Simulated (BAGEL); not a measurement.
# triplet GaNH5F: levels of theory compared

Aim: a comparison of 4 runs (UHF/STO-3G, ROHF/6-31G*, ROHF/def2-SVP, UHF/def2-SVP) of triplet GaNH5F. 

The results are computed with BAGEL 1.2.2.

2 further runs of the same task are left out: 2 set aside as unsound or not needed.

### Step 1. The molecule

The species is GaNH5F (8 atoms), meant as a triplet with charge 0. As SMILES of the parent species, `[NH3+][GaH2-][F]`. Geometry: a GFN2-xTB relaxation, a rough one for these elements and not checked as a minimum. That shape belongs to the parent species and isn't relaxed for this state.

Bond lengths: N1–Ga2 2.177 Å, Ga2–F3 1.753 Å, N1–H4 1.017 Å, N1–H5 1.021 Å, N1–H6 1.020 Å, Ga2–H7 1.535 Å, Ga2–H8 1.535 Å. Some angles: N1–Ga2–F3 88.3°, N1–Ga2–H7 104.6°, N1–Ga2–H8 104.6°, F3–Ga2–H7 113.4°, F3–Ga2–H8 113.5°, Ga2–N1–H4 122.9°, Ga2–N1–H5 104.5°, Ga2–N1–H6 104.5°, H7–Ga2–H8 124.6°, H4–N1–H5 108.6°.

### Step 2. The energy at UHF/STO-3G (density fitting with qzvpp-jkfit) (run 1)

input.json

```json
{ "bagel": [

{
  "title": "molecule",
  "basis": "sto-3g",
  "df_basis": "qzvpp-jkfit",
  "angstrom": true,
  "geometry": [
    { "atom": "N", "xyz": [      -0.659650,       0.738460,      -0.351930 ] },
    { "atom": "Ga", "xyz": [       0.608300,      -0.925550,       0.251550 ] },
    { "atom": "F", "xyz": [       1.456160,       0.176570,       1.319520 ] },
    { "atom": "H", "xyz": [      -1.408330,       0.643960,      -1.033660 ] },
    { "atom": "H", "xyz": [      -0.006470,       1.449760,      -0.682010 ] },
    { "atom": "H", "xyz": [      -1.056700,       1.086220,       0.521440 ] },
    { "atom": "H", "xyz": [       1.403030,      -1.283510,      -1.012480 ] },
    { "atom": "H", "xyz": [      -0.336340,      -1.885920,       0.987550 ] }
  ]
},

{ "title": "uhf", "nopen": 2 },

{ "title": "print", "file": "orbitals.molden", "orbitals": true }

]}
```

Launch:

```console
$ BAGEL_NUM_THREADS=1 BAGEL input.json > input.out
```

Output:

```text
* using 1 threads per process

  ===============================================================
  ===============================================================

  *** Geometry ***

  { "atom" : "N", "xyz" : [     -1.246558,      1.395487,     -0.665051 ] },
  { "atom" : "Ga", "xyz" : [      1.149520,     -1.749036,      0.475361 ] },
  { "atom" : "F", "xyz" : [      2.751744,      0.333669,      2.493531 ] },
  { "atom" : "H", "xyz" : [     -2.661358,      1.216908,     -1.953334 ] },
  { "atom" : "H", "xyz" : [     -0.012227,      2.739649,     -1.288812 ] },
  { "atom" : "H", "xyz" : [     -1.996874,      2.052658,      0.985379 ] },
  { "atom" : "H", "xyz" : [      2.651342,     -2.425482,     -1.913310 ] },
  { "atom" : "H", "xyz" : [     -0.635590,     -3.563872,      1.866199 ] },

  Number of auxiliary basis functions:      510

  Since a DF basis is specified, we compute 2- and 3-index integrals:
    o Being stored without compression. Storage requirement is 0.004 GB

  Number of basis functions:       33
  Number of electrons      :       52

    * METHOD: MOLECULE                             0.17

  *** Open-shell HF ***

  === Nuclear Repulsion ===
   212.2997628272

      * DIIS with orbital gradients will be used.

  === UHF iteration (sto-3g) ===
      0      -2055.38033928          0.03106751           0.06
      1      -2055.51883490          0.00786797           0.06
      2      -2055.53251604          0.00309951           0.06
      3      -2055.53614624          0.00148501           0.06
      4      -2055.53773378          0.00041803           0.06
      5      -2055.53801838          0.00027075           0.06
      6      -2055.53821285          0.00012126           0.06
      7      -2055.53826577          0.00005236           0.06
      8      -2055.53827625          0.00003713           0.05
      9      -2055.53827886          0.00003560           0.06
[... 58 lines of this table left out ...]
     68      -2055.53824062          0.00000002           0.06
     69      -2055.53824062          0.00000001           0.06
     70      -2055.53824062          0.00000001           0.06
     71      -2055.53824062          0.00000001           0.06
    * SCF iteration converged.

    * S^2 (UHF) is 2.0255

    * Permanent dipole moment:
           (    1.203730,    -1.130896,     0.706283) a.u.

    * METHOD: UHF                                  4.11

    * METHOD: PRINT                                0.00

  ===============================================================
```

Wall time 4.5 s (1 thread of Arm Neoverse V2, shared host).

### Step 3. A single-point energy at ROHF/6-31G(d) (density fitting with qzvpp-jkfit, spherical functions) (run 2)

input.json

```json
{ "bagel" : [

{
  "title" : "molecule",
  "basis" : "6-31gs.json",
  "df_basis" : "qzvpp-jkfit",
  "angstrom" : "true",
  "geometry" : [
    { "atom" : "N", "xyz" : [      -0.659650,       0.738460,      -0.351930 ] },
    { "atom" : "Ga", "xyz" : [       0.608300,      -0.925550,       0.251550 ] },
    { "atom" : "F", "xyz" : [       1.456160,       0.176570,       1.319520 ] },
    { "atom" : "H", "xyz" : [      -1.408330,       0.643960,      -1.033660 ] },
    { "atom" : "H", "xyz" : [      -0.006470,       1.449760,      -0.682010 ] },
    { "atom" : "H", "xyz" : [      -1.056700,       1.086220,       0.521440 ] },
    { "atom" : "H", "xyz" : [       1.403030,      -1.283510,      -1.012480 ] },
    { "atom" : "H", "xyz" : [      -0.336340,      -1.885920,       0.987550 ] }
  ]
},

{
  "title" : "rohf",
  "nopen" : 2
},

{
  "title" : "print",
  "file" : "orbitals.molden",
  "orbitals" : "true"
}

]}
```

The basis set 6-31G* is read from a file made from the Basis Set Exchange's data (not shown).

Launch:

```console
$ BAGEL_NUM_THREADS=1 BAGEL input.json > input.out
```

Output:

```text
* using 1 threads per process

  ===============================================================
  ===============================================================

  *** Geometry ***

  { "atom" : "N", "xyz" : [     -1.246558,      1.395487,     -0.665051 ] },
  { "atom" : "Ga", "xyz" : [      1.149520,     -1.749036,      0.475361 ] },
  { "atom" : "F", "xyz" : [      2.751744,      0.333669,      2.493531 ] },
  { "atom" : "H", "xyz" : [     -2.661358,      1.216908,     -1.953334 ] },
  { "atom" : "H", "xyz" : [     -0.012227,      2.739649,     -1.288812 ] },
  { "atom" : "H", "xyz" : [     -1.996874,      2.052658,      0.985379 ] },
  { "atom" : "H", "xyz" : [      2.651342,     -2.425482,     -1.913310 ] },
  { "atom" : "H", "xyz" : [     -0.635590,     -3.563872,      1.866199 ] },

  Number of auxiliary basis functions:      510

  Since a DF basis is specified, we compute 2- and 3-index integrals:
    o Being stored without compression. Storage requirement is 0.020 GB

  Number of basis functions:       70
  Number of electrons      :       52

    * METHOD: MOLECULE                             0.23

  *** Open-shell HF ***

  === Nuclear Repulsion ===
   212.2997628272

      * DIIS with orbital gradients will be used.

  === ROHF iteration (6-31gs.json) ===
      0      -2079.19030004          0.05221871           0.13
      1      -2079.36095446          0.04041668           0.13
      2      -2079.44502286          0.02766169           0.12
      3      -2079.51771129          0.00210041           0.13
      4      -2079.52224508          0.00159232           0.13
      5      -2079.52517088          0.00100352           0.13
      6      -2079.52820733          0.00050677           0.13
      7      -2079.52908622          0.00033174           0.13
      8      -2079.52947905          0.00017459           0.13
      9      -2079.52957080          0.00011119           0.13
[... 45 lines of this table left out ...]
     55      -2079.52959410          0.00000001           0.13
     56      -2079.52959410          0.00000001           0.13
     57      -2079.52959410          0.00000001           0.13
     58      -2079.52959410          0.00000001           0.13
    * SCF iteration converged.

    * S^2 (ROHF) is 2.0000

    * Permanent dipole moment:
           (    1.528816,    -0.799794,     1.084916) a.u.

    * METHOD: ROHF                                 7.94

    * METHOD: PRINT                                0.01

  ===============================================================
```

It took 8.4 s on 1 thread of Arm Neoverse V2, shared host; peak memory 0.11 GiB.

Run 3 isn't shown in full; the table further down has it.

### Step 4. A single-point energy at UHF/def2-SVP (density fitting with qzvpp-jkfit) (run 4)

job.json

```json
{ "bagel" : [

{
  "title" : "molecule",
  "basis" : "svp",
  "df_basis" : "qzvpp-jkfit",
  "angstrom" : true,
  "geometry" : [
    { "atom" : "N", "xyz" : [      -0.659650,       0.738460,      -0.351930 ] },
    { "atom" : "Ga", "xyz" : [       0.608300,      -0.925550,       0.251550 ] },
    { "atom" : "F", "xyz" : [       1.456160,       0.176570,       1.319520 ] },
    { "atom" : "H", "xyz" : [      -1.408330,       0.643960,      -1.033660 ] },
    { "atom" : "H", "xyz" : [      -0.006470,       1.449760,      -0.682010 ] },
    { "atom" : "H", "xyz" : [      -1.056700,       1.086220,       0.521440 ] },
    { "atom" : "H", "xyz" : [       1.403030,      -1.283510,      -1.012480 ] },
    { "atom" : "H", "xyz" : [      -0.336340,      -1.885920,       0.987550 ] }
  ]
},

{
  "title" : "uhf",
  "charge" : 0,
  "nopen" : 2
},

{
  "title" : "print",
  "file" : "orbitals.molden",
  "orbitals" : true
}

]}
```

Launch:

```console
$ BAGEL_NUM_THREADS=1 BAGEL job.json > job.out
```

Output:

```text
* using 1 threads per process

  ===============================================================
  ===============================================================

  *** Geometry ***

  { "atom" : "N", "xyz" : [     -1.246558,      1.395487,     -0.665051 ] },
  { "atom" : "Ga", "xyz" : [      1.149520,     -1.749036,      0.475361 ] },
  { "atom" : "F", "xyz" : [      2.751744,      0.333669,      2.493531 ] },
  { "atom" : "H", "xyz" : [     -2.661358,      1.216908,     -1.953334 ] },
  { "atom" : "H", "xyz" : [     -0.012227,      2.739649,     -1.288812 ] },
  { "atom" : "H", "xyz" : [     -1.996874,      2.052658,      0.985379 ] },
  { "atom" : "H", "xyz" : [      2.651342,     -2.425482,     -1.913310 ] },
  { "atom" : "H", "xyz" : [     -0.635590,     -3.563872,      1.866199 ] },

  Number of auxiliary basis functions:      510

  Since a DF basis is specified, we compute 2- and 3-index integrals:
    o Being stored without compression. Storage requirement is 0.029 GB

  Number of basis functions:       85
  Number of electrons      :       52

    * METHOD: MOLECULE                             0.23

  *** Open-shell HF ***

  === Nuclear Repulsion ===
   212.2997628272

      * DIIS with orbital gradients will be used.

  === UHF iteration (svp) ===
      0      -2079.13355083          0.04250474           0.17
      1      -2079.30241955          0.03315865           0.17
      2      -2079.38377585          0.02152983           0.17
      3      -2079.44781662          0.00179633           0.17
      4      -2079.45291519          0.00137483           0.17
      5      -2079.45605277          0.00098142           0.17
      6      -2079.45972098          0.00058228           0.17
      7      -2079.46124337          0.00038965           0.17
      8      -2079.46212296          0.00023524           0.17
      9      -2079.46225328          0.00019712           0.17
[... 78 lines of this table left out ...]
     88      -2079.46243475          0.00000002           0.17
     89      -2079.46243475          0.00000002           0.17
     90      -2079.46243475          0.00000001           0.17
     91      -2079.46243475          0.00000001           0.17
    * SCF iteration converged.

    * S^2 (UHF) is 2.0413

    * Permanent dipole moment:
           (    1.713918,    -0.839057,     1.198083) a.u.

    * METHOD: UHF                                 15.65

    * METHOD: PRINT                                0.01

  ===============================================================
```

Wall time 16 s (1 thread of Arm Neoverse V2, shared host); peak memory 0.13 GiB.

### Step 5. All runs side by side

| run | level | energy (Eh) | dipole moment (D) | ⟨S²⟩ | wall time |
| --- | --- | --- | --- | --- | --- |
| 1 | UHF/STO-3G (density fitting with qzvpp-jkfit) | -2055.538241 | 4.57 | 2.026 | 4.5 s |
| 2 | ROHF/6-31G* (density fitting with qzvpp-jkfit, spherical functions) | -2079.529594 | 5.18 | 2.000 | 8.4 s |
| 3 | ROHF/def2-SVP (density fitting with qzvpp-jkfit) | -2079.453414 | 5.63 | 2.000 | 9 s |
| 4 | UHF/def2-SVP (density fitting with qzvpp-jkfit) | -2079.462435 | 5.73 | 2.041 | 16 s |

### Step 6. Summary of results

| quantity | value |
| --- | --- |
| run 4: total energy | -2079.46243 Eh |
| run 4: dipole moment | 5.73 D |
| run 4: ⟨S²⟩ | 2.041 |

The dipole moment (its size) runs from 4.57 D (UHF/STO-3G) to 5.73 D (UHF/def2-SVP). In run 1 the basis is minimal, so the values are rough. All runs together took 38 s, the longest 16 s.
